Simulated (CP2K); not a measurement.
# C3H6ClSi+ (SMILES C[SiH+]/C=C/Cl) at AM1, part 2 of 2

CP2K 2026.2.

## 3. The distorted shape at the same level

calc.inp

```
&GLOBAL
  PROJECT_NAME calc
  RUN_TYPE ENERGY_FORCE
  PRINT_LEVEL MEDIUM
&END GLOBAL
&FORCE_EVAL
  METHOD QUICKSTEP
  &DFT
    CHARGE 1
    MULTIPLICITY 1
    ! Quickstep
    &QS
      METHOD AM1
      EPS_DEFAULT 1.0E-10
      &SE
        &COULOMB
          CUTOFF [angstrom] 50
          RC_RANGE [angstrom] 0
        &END COULOMB
        &EXCHANGE
          CUTOFF [angstrom] 50
          RC_RANGE [angstrom] 0
        &END EXCHANGE
      &END SE
    &END QS
    ! cluster boundary conditions
    &POISSON
      PERIODIC NONE
      POISSON_SOLVER ANALYTIC
    &END POISSON
    &SCF
      SCF_GUESS ATOMIC
      EPS_SCF 1.0E-07
      MAX_SCF 100
      ADDED_MOS 4
      &DIAGONALIZATION
        ALGORITHM STANDARD
      &END DIAGONALIZATION
      &MIXING
        METHOD DIRECT_P_MIXING
        ALPHA 0.4
      &END MIXING
    &END SCF
    &PRINT
      &MOMENTS
        PERIODIC F
        REFERENCE COM
        MAX_MOMENT 1
      &END MOMENTS
      &MO ON
        ENERGIES T
        OCCUPATION_NUMBERS T
        NDIGITS 6
        &EACH
          QS_SCF 0
        &END EACH
        ADD_LAST NUMERIC
      &END MO
      &HIRSHFELD OFF
      &END HIRSHFELD
    &END PRINT
  &END DFT
  ! structure
  &SUBSYS
    ! vacuum box
    &CELL
      ABC [angstrom] 20.8 18.1 21.6
      PERIODIC NONE
    &END CELL
    &COORD
      UNIT bohr
      C     -3.8821664    -0.8491465     2.3981154
      Si    -0.5511840     0.2691556     2.8520276
      C      1.7515229     0.5900689     0.2520479
      C      1.2653531     0.0546906    -2.1928609
      Cl     4.1803576     0.4876627    -5.3229994
      H     -4.9272417     0.3850336     1.1181661
      H     -3.9400298    -2.7492473     1.5980809
      H     -4.9213079    -0.9028148     4.1818090
      H      0.3892760     0.9543136     5.3411748
      H      3.6373184     1.2586729     0.7169205
      H     -0.5589696    -0.6208676    -2.8276766
    &END COORD
    &TOPOLOGY
      &CENTER_COORDINATES
      &END CENTER_COORDINATES
    &END TOPOLOGY
  &END SUBSYS
  &PRINT
    &FORCES ON
    &END FORCES
  &END PRINT
&END FORCE_EVAL
```

The run is started by

```sh
$ OMP_NUM_THREADS=1 cp2k.psmp -i calc.inp > calc.out 2>&1
```

The program printed:

```text
CP2K| version string:                                       CP2K version 2026.2
 CP2K| Input file name                                                  calc.inp

 GLOBAL| Basis set file name                                           BASIS_SET
 GLOBAL| Potential file name                                           POTENTIAL
 GLOBAL| Coordinate file name                                      __STD_INPUT__
 GLOBAL| Method name                                                        CP2K
 GLOBAL| Project name                                                       calc
 GLOBAL| Run type                                                   ENERGY_FORCE
 GLOBAL| FFT library                                                       FFTW3
 GLOBAL| Diagonalization library                                       ScaLAPACK
 GLOBAL| Global print level                                               MEDIUM
 GLOBAL| Total number of message passing processes                             1
 GLOBAL| Number of threads for this process                                    1
 GLOBAL| CPU model name                                                  UNKNOWN

 CELL| Volume [angstrom^3]:                                          8131.968000
 CELL| Vector a [angstrom]:      20.800     0.000     0.000   |a| =    20.800000
 CELL| Vector b [angstrom]:       0.000    18.100     0.000   |b| =    18.100000
 CELL| Vector c [angstrom]:       0.000     0.000    21.600   |c| =    21.600000
 CELL| Angle (b,c), alpha [degree]:                                    90.000000
 CELL| Angle (a,c), beta  [degree]:                                    90.000000
 CELL| Angle (a,b), gamma [degree]:                                    90.000000
 CELL| Numerically orthorhombic:                                             YES
 CELL| Periodicity                                                          NONE

 GENERATE|  Preliminary Number of Bonds generated:                             0
 GENERATE|  Achieved consistency in connectivity generation.

                                   2008 - 2015

 SEMIEMPIRICAL|                             Coulomb Integral cutoff/taper values
 SEMIEMPIRICAL| Cutoff [a.u.]                                             94.486
 SEMIEMPIRICAL| Taper  [a.u.]                                             94.486
 SEMIEMPIRICAL| Range  [a.u.]                                              0.000

 SEMIEMPIRICAL|                            Exchange Integral cutoff/taper values
 SEMIEMPIRICAL| Cutoff [a.u.]                                             94.486
 SEMIEMPIRICAL| Taper  [a.u.]                                             94.486
 SEMIEMPIRICAL| Range  [a.u.]                                              0.000

 ATOMIC KIND INFORMATION

  1. Atomic kind: C                                     Number of atoms:       3

     Orbital Basis Set                                             Carbon_STO-6G

       Number of orbital shell sets:                                           2
       Number of orbital shells:                                               2
       Number of primitive Cartesian functions:                               12
       Number of Cartesian basis functions:                                    4
       Number of spherical basis functions:                                    4
       Norm type:                                                              2

     AE Potential information for                                         Carbon
       Gaussian exponent of the core charge distribution:               3.373250
       Electronic configuration (s p d ...):                       2   2   0   0

  2. Atomic kind: Si                                    Number of atoms:       1

     Orbital Basis Set                                            Silicon_STO-6G

       Number of orbital shell sets:                                           2
       Number of orbital shells:                                               2
       Number of primitive Cartesian functions:                               12
       Number of Cartesian basis functions:                                    4
       Number of spherical basis functions:                                    4
       Norm type:                                                              2

     AE Potential information for                                        Silicon
       Gaussian exponent of the core charge distribution:               1.623245
       Electronic configuration (s p d ...):                       2   2   0   0

  3. Atomic kind: Cl                                    Number of atoms:       1

     Orbital Basis Set                                           Chlorine_STO-6G

       Number of orbital shell sets:                                           2
       Number of orbital shells:                                               2
       Number of primitive Cartesian functions:                               12
       Number of Cartesian basis functions:                                    4
       Number of spherical basis functions:                                    4
       Norm type:                                                              2

     AE Potential information for                                       Chlorine
       Gaussian exponent of the core charge distribution:               2.040608
       Electronic configuration (s p d ...):                       2   5   0   0

  4. Atomic kind: H                                     Number of atoms:       6

     Orbital Basis Set                                           Hydrogen_STO-6G

       Number of orbital shell sets:                                           1
       Number of orbital shells:                                               1
       Number of primitive Cartesian functions:                                6
       Number of Cartesian basis functions:                                    1
       Number of spherical basis functions:                                    1
       Norm type:                                                              2

     AE Potential information for                                       Hydrogen
       Gaussian exponent of the core charge distribution:              12.500000
       Electronic configuration (s p d ...):                       1   0   0   0

 MOLECULE KIND INFORMATION

 All atoms are their own molecule, skipping detailed information

 TOTAL NUMBERS AND MAXIMUM NUMBERS

  Total number of            - Atomic kinds:                                   4
                             - Atoms:                                         11
                             - Shell sets:                                    16
                             - Shells:                                        16
                             - Primitive Cartesian functions:                 96
                             - Cartesian basis functions:                     26
                             - Spherical basis functions:                     26

  Maximum angular momentum of the orbital basis functions:                     1

 MODULE QUICKSTEP: ATOMIC COORDINATES IN ANGSTROM

   Atom Kind Element         X             Y             Z       Z(eff)     Mass
      1    1 C     6      8.543263      8.995040     12.064219   4.0000  12.0107
      2    2 Si   14     10.305943      9.586820     12.304419   4.0000  28.0855
      3    1 C     6     11.524483      9.756640     10.928569   4.0000  12.0107
      4    1 C     6     11.267213      9.473330      9.634779   4.0000  12.0107
      5    3 Cl   17     12.809767      9.702449      7.978381   7.0000  35.4530
      6    4 H     1      7.990233      9.648140     11.386899   1.0000   1.0079
      7    4 H     1      8.512643      7.989550     11.640859   1.0000   1.0079
      8    4 H     1      7.993373      8.966640     13.008109   1.0000   1.0079
      9    4 H     1     10.803613      9.949390     13.621619   1.0000   1.0079
     10    4 H     1     12.522403     10.110450     11.174569   1.0000   1.0079
     11    4 H     1     10.301823      9.115840      9.298849   1.0000   1.0079

 SCF PARAMETERS         Density guess:                                    ATOMIC
                        --------------------------------------------------------
                        max_scf:                                             100
                        max_scf_history:                                       0
                        max_diis:                                              4
                        --------------------------------------------------------
                        eps_scf:                                        1.00E-07
                        eps_scf_history:                                0.00E+00
                        eps_diis:                                       1.00E-01
                        eps_eigval:                                     1.00E-05
                        --------------------------------------------------------
                        level_shift [a.u.]:                             0.000000
                        added MOs                                         4    0
                        --------------------------------------------------------
                        Mixing method:                           DIRECT_P_MIXING
                        --------------------------------------------------------
                        No outer SCF

 PW_GRID| Information for grid number                                          1
 PW_GRID| Cutoff [a.u.]                                                      1.0
 PW_GRID| spherical cutoff:                                                   NO
 PW_GRID|   Bounds   1             -9       8                Points:          18
 PW_GRID|   Bounds   2             -7       7                Points:          15
 PW_GRID|   Bounds   3            -10       9                Points:          20
 PW_GRID| Volume element (a.u.^3)   10.16         Volume (a.u.^3)     54877.2409
 PW_GRID| Grid span                                                    FULLSPACE

 POISSON| Solver                                                        ANALYTIC
 POISSON| Periodicity                                                       NONE

 Extrapolation method: initial_guess

 Number of electrons:                                                         28
 Number of occupied orbitals:                                                 14
 Number of molecular orbitals:                                                18

 Number of orbital functions:                                                 26
 Number of independent orbital functions:                                     26

 SCF WAVEFUNCTION OPTIMIZATION

  Step     Update method      Time    Convergence         Total energy    Change
  ------------------------------------------------------------------------------
     1 P_Mix/Diag. 0.40E+00    0.0     0.80995568       -26.9896353523 -2.70E+01
     2 P_Mix/Diag. 0.40E+00    0.0     0.46379891       -29.1172335097 -2.13E+00
     3 P_Mix/Diag. 0.40E+00    0.0     0.27916673       -30.6970744307 -1.58E+00
     4 P_Mix/Diag. 0.40E+00    0.0     0.16914582       -31.7640032660 -1.07E+00
     5 P_Mix/Diag. 0.40E+00    0.0     0.13418206       -32.4511713256 -6.87E-01
     6 P_Mix/Diag. 0.40E+00    0.0     0.10444502       -32.8822323702 -4.31E-01
     7 P_Mix/Diag. 0.40E+00    0.0     0.07902701       -33.1485070709 -2.66E-01
     8 DIIS/Diag.  0.39E-02    0.0     0.09255066       -33.3114832826 -1.63E-01
     9 DIIS/Diag.  0.59E-03    0.0     0.00204373       -33.5629039135 -2.51E-01
    10 DIIS/Diag.  0.10E-02    0.0     0.00421683       -33.5628968566  7.06E-06
    11 DIIS/Diag.  0.89E-03    0.0     0.00351990       -33.5629010801 -4.22E-06
    12 DIIS/Diag.  0.11E-03    0.0     0.00037157       -33.5629090525 -7.97E-06
    13 DIIS/Diag.  0.29E-04    0.0     0.00012232       -33.5629093540 -3.01E-07
    14 DIIS/Diag.  0.89E-05    0.0     0.00003882       -33.5629093745 -2.05E-08
    15 DIIS/Diag.  0.52E-05    0.0     0.00002662       -33.5629093757 -1.23E-09
    16 DIIS/Diag.  0.27E-05    0.0     0.00002083       -33.5629093760 -2.68E-10
    17 DIIS/Diag.  0.78E-06    0.0     0.00000747       -33.5629093761 -8.38E-11
    18 DIIS/Diag.  0.13E-06    0.0     0.00000062       -33.5629093761 -8.52E-12
    19 DIIS/Diag.  0.80E-07    0.0     0.00000028       -33.5629093761 -3.34E-13
    20 DIIS/Diag.  0.84E-07    0.0     0.00000040       -33.5629093761 -1.42E-14
    21 DIIS/Diag.  0.48E-07    0.0     0.00000044       -33.5629093761 -1.21E-13
    22 DIIS/Diag.  0.46E-07    0.0     0.00000016       -33.5629093761  5.68E-14
    23 DIIS/Diag.  0.35E-07    0.0     0.00000007       -33.5629093761 -4.97E-14

  *** SCF run converged in    23 steps ***

  Core-core repulsion energy [eV]:                           1709.86255210870763
  Core Hamiltonian energy [eV]:                             -1418.91548491550384
  Two-electron integral energy [eV]:                        -2408.48055513797726
  Electronic energy [eV]:                                   -2623.15576248449270

  Total energy [eV]:                                         -913.29321037578507

  Atomic reference energy [eV]:                               923.77108900785697
  Heat of formation [kcal/mol]:                               241.62564051568194

 MO| EIGENVALUES AND OCCUPATION NUMBERS
 MO|
 MO|  Index      Eigenvalue [a.u.]        Eigenvalue [eV]             Occupation
 MO|      1              -1.454272             -39.572757               2.000000
 MO|      2              -1.391830             -37.873619               2.000000
 MO|      3              -1.263226             -34.374123               2.000000
 MO|      4              -0.973162             -26.481090               2.000000
 MO|      5              -0.776294             -21.124036               2.000000
 MO|      6              -0.732826             -19.941208               2.000000
 MO|      7              -0.712173             -19.379225               2.000000
 MO|      8              -0.699629             -19.037871               2.000000
 MO|      9              -0.674233             -18.346812               2.000000
 MO|     10              -0.644480             -17.537187               2.000000
 MO|     11              -0.605415             -16.474175               2.000000
 MO|     12              -0.582476             -15.849966               2.000000
 MO|     13              -0.558783             -15.205265               2.000000
 MO|     14              -0.555431             -15.114049               2.000000
 MO|     15              -0.276164              -7.514804               0.000000
 MO|     16              -0.213359              -5.805780               0.000000
 MO|     17              -0.167461              -4.556855               0.000000
 MO|     18              -0.158225              -4.305528               0.000000
 MO| Sum:                                                              28.000000
 MO| E(Fermi):           -0.555431 a.u.        -15.114049 eV
 MO| Band gap:            0.279267 a.u.          7.599245 eV

 POPULATION ANALYSIS

  # Atom   Element   Kind        Atomic population                    Net charge
       1      C         1                 4.592224                     -0.592224
       3      C         1                 4.619831                     -0.619831
       4      C         1                 3.849270                      0.150730
       2      Si        2                 2.572913                      1.427087
       5      Cl        3                 7.063219                     -0.063219
       6      H         4                 0.848774                      0.151226
       7      H         4                 0.848940                      0.151060
       8      H         4                 0.847533                      0.152467
       9      H         4                 1.131954                     -0.131954
      10      H         4                 0.801132                      0.198868
      11      H         4                 0.824210                      0.175790
 # Total charge                          28.000000                      1.000000

 SE_DIPOLE| Dipole type                                             non-periodic
 SE_DIPOLE| Moment [a.u.]           2.19018454       0.20801933      -3.10190783
 SE_DIPOLE| Moment [Debye]          5.56689331       0.52873235      -7.88426252
 SE_DIPOLE| Derivative [a.u.]       0.00000000       0.00000000       0.00000000

 ENERGY| Total FORCE_EVAL ( QS ) energy [hartree]            -33.562909376096918

 FORCES| Atomic forces [hartree/bohr]
 FORCES|   Atom     x               y               z               |f|
 FORCES|      1  5.30536836E-02  1.80824122E-02  9.32991780E-03   5.68217770E-02
 FORCES|      2  5.18857531E-03 -4.54244811E-03 -4.01481736E-02   4.07361141E-02
 FORCES|      3 -3.35074396E-02 -1.14196715E-02 -5.43930789E-03   3.58154084E-02
 FORCES|      4  5.62703439E-02  1.43174792E-02 -2.23229679E-02   6.22065648E-02
 FORCES|      5 -7.53063296E-02 -1.07465247E-02  8.36890869E-02   1.13094626E-01
 FORCES|      6 -9.38953944E-03  1.20151403E-02 -1.29666982E-02   2.00165509E-02
 FORCES|      7  9.56753188E-05 -1.81700035E-02 -8.31824856E-03   1.99837794E-02
 FORCES|      8 -8.14541600E-03 -1.20347525E-04  1.60255785E-02   1.79772482E-02
 FORCES|      9 -2.61452376E-03 -1.52168975E-03 -4.39092149E-03   5.33211644E-03
 FORCES|     10  1.16997872E-02  4.83256893E-03  7.34837981E-03   1.46368517E-02
 FORCES|     11  2.65518310E-03 -2.72691548E-03 -2.28066453E-02   2.31220487E-02
 FORCES| Sum     1.02695630E-15  5.20417043E-16  6.93889390E-18
 FORCES| Total atomic force                                       1.15131285E-15

 MEMORY| Estimated peak process memory [MiB]                                 138

 -------------------------------------------------------------------------------
 ----                             MULTIGRID INFO                            ----
 -------------------------------------------------------------------------------
 total grid count     :          1806              cutoff [a.u.]            1.00

 -------------------------------------------------------------------------------
 -                                                                             -
 -                                T I M I N G                                  -
 -                                                                             -
 -------------------------------------------------------------------------------
 SUBROUTINE                       CALLS  ASD         SELF TIME        TOTAL TIME
                                MAXIMUM       AVERAGE  MAXIMUM  AVERAGE  MAXIMUM
 CP2K                                 1  1.0    0.003    0.003    0.048    0.048
 qs_forces                            1  2.0    0.000    0.000    0.041    0.041
 qs_energies                          1  3.0    0.000    0.000    0.039    0.039
 scf_env_do_scf                       1  4.0    0.000    0.000    0.037    0.037
 scf_env_do_scf_inner_loop           23  5.0    0.001    0.001    0.037    0.037
 qs_scf_new_mos                      23  6.0    0.000    0.000    0.025    0.025
 calculate_dm_sparse                 23  7.0    0.000    0.000    0.015    0.015
 cp_dbcsr_plus_fm_fm_t               23  8.0    0.000    0.000    0.015    0.015
 dbcsr_multiply_generic              23  9.0    0.001    0.001    0.011    0.011
 rebuild_ks_matrix                   24  6.9    0.000    0.000    0.009    0.009
 build_se_fock_matrix                24  7.9    0.000    0.000    0.009    0.009
 qs_ks_update_qs_env                 23  6.0    0.000    0.000    0.008    0.008
 build_fock_matrix_coulomb           24  8.9    0.002    0.002    0.006    0.006
 make_m2s                            46 10.0    0.000    0.000    0.005    0.005
 dbcsr_finalize                     428 10.9    0.001    0.001    0.004    0.004
 -------------------------------------------------------------------------------

 -------------------------------------------------------------------------------
```

Run time: 0.29 s. Hardware: 1 thread of Arm Neoverse V1, shared host.

## 4. What came out

This closing draws on all 2 parts.

Level: AM1.

| quantity | value |
| --- | --- |
| first shape: total energy | -33.66373 Eh |
| first shape: HOMO energy | -15.02 eV |
| first shape: LUMO energy | -7.22 eV |
| first shape: HOMO–LUMO gap | 7.79 eV |
| first shape: heat of formation at this unrelaxed shape | 178.4 kcal/mol |
| first shape: largest force on an atom | 3.019 eV/Å |
| distorted shape: total energy | -33.56291 Eh |
| distorted shape: HOMO energy | -15.11 eV |
| distorted shape: LUMO energy | -7.51 eV |
| distorted shape: HOMO–LUMO gap | 7.60 eV |
| distorted shape: heat of formation at this unrelaxed shape | 241.6 kcal/mol |
| distorted shape: largest force on an atom | 5.816 eV/Å |
| energy change with the C4–Cl5 bond stretched from 1.685 to 2.275 Å | 2.743 eV |

What this shows: With the C4–Cl5 bond stretched from 1.685 to 2.275 Å the energy rises by 2.74 eV (63 kcal/mol). The first shape isn't relaxed at this level, so the change isn't measured from a minimum. The largest force (first shape) is 3.02 eV/Å: the shape isn't a stationary point for this species at this level.
